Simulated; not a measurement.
# InAs: the cost of one run

Program: an electronic-structure code. Level of theory: DFT PBE+D3(BJ), scalar-relativistic, plane waves, PAW. These are calculated values, not measurements.

8 further runs of the same task are left out: 8 set aside as unsound or not needed.

**1. Starting point**

Symmetry: P3m1, No. 156, trigonal system. Conventional cell: a = 4.335 Å, b = 4.335 Å, c = 28.000 Å, α = 90.00°, β = 90.00°, γ = 120.00°. Around In (site symmetry 3m) lie 3 As at 2.59 Å. Around As (site symmetry 3m) lie 3 In at 2.59 Å.

As a file:

```xyz
2
Lattice="4.3354 0.0000 0.0000 -2.1677 3.7545 0.0000 0.0000 0.0000 28.0000" Properties=species:S:1:pos:R:3 pbc="T T T"
In    0.0000    2.5030   14.3348
As    2.1677    1.2515   13.6652
```

This sheet was relaxed beforehand with the same method; its gap on the mesh is 0.86 eV.

**3. Plan of the scan**

Atoms count from 1 in the order of the input.

The upper layer of a bilayer is slid over the lower one; relaxed at each slide: the heights of all atoms; the origin of the map has As4 above In1.

The axes are (1) slide of the upper layer along the first cell vector, from As4 above In1: 9 values from 0.000 to 0.889, periodic; (2) slide of the upper layer along the second cell vector, from As4 above In1: 9 values from 0.000 to 0.889, periodic.

Relaxed at each point: the heights of all atoms. Points are written as (first, second).

The two vectors of the plane (Å): (4.335, 0.000, 0.000); (-2.168, 3.755, 0.000).

(The set-up runs are not shown.)

**4. Point (0/9, 0/9) of the map's two axes**

input.yaml

```yaml
crystal:
  lattice:
    - [4.3353545871, 0.0, 0.0]
    - [-2.1676772936, 3.7545272069, 0.0]
    - [0.0, 0.0, 18.839063183]
  atoms:
    - { symbol: In, position: [0.3333333333, 0.6666666667, 0.2744049182] }
    - { symbol: As, position: [0.6666666667, 0.3333333333, 0.2388653807] }
    - { symbol: In, position: [0.6666666667, 0.3333333333, 0.5246313517] }
    - { symbol: As, position: [0.3333333333, 0.6666666667, 0.4890918143] }
basis:
  ecutwfc: 420
kpoints:
  mp_grid: { grid: [6, 6, 1] }
hamiltonian:
  xc: pbe
  pseudopotentials: { kind: paw, paw: { folder: soft_1 } }
  dispersion: d3bj
scf:
  occupations: { method: gaussian, width: 0.05 }
output:
  forces: true
  eigenvalues: true
relax:
  adjacent_minimum: "off"
  f_tol: 0.003
  max_steps: 20
  constraints: [{ site: 1 }, { sites: [0, 2, 3], fix: xy }]
efield:
  axis: 3
  dipole_correction: true
  ramp_width: 0.04
```

Launch:

```bash
$ dft run input.yaml --threads 1 --pin off --max-ram 3072MiB --backend cpu --events-out ev --progress --plain --runs-dir out
```

Q: Estimate wall time and peak memory on 1 thread of Arm Neoverse N1, shared host.

About 2.1 min, with a peak of 0.45 GiB.
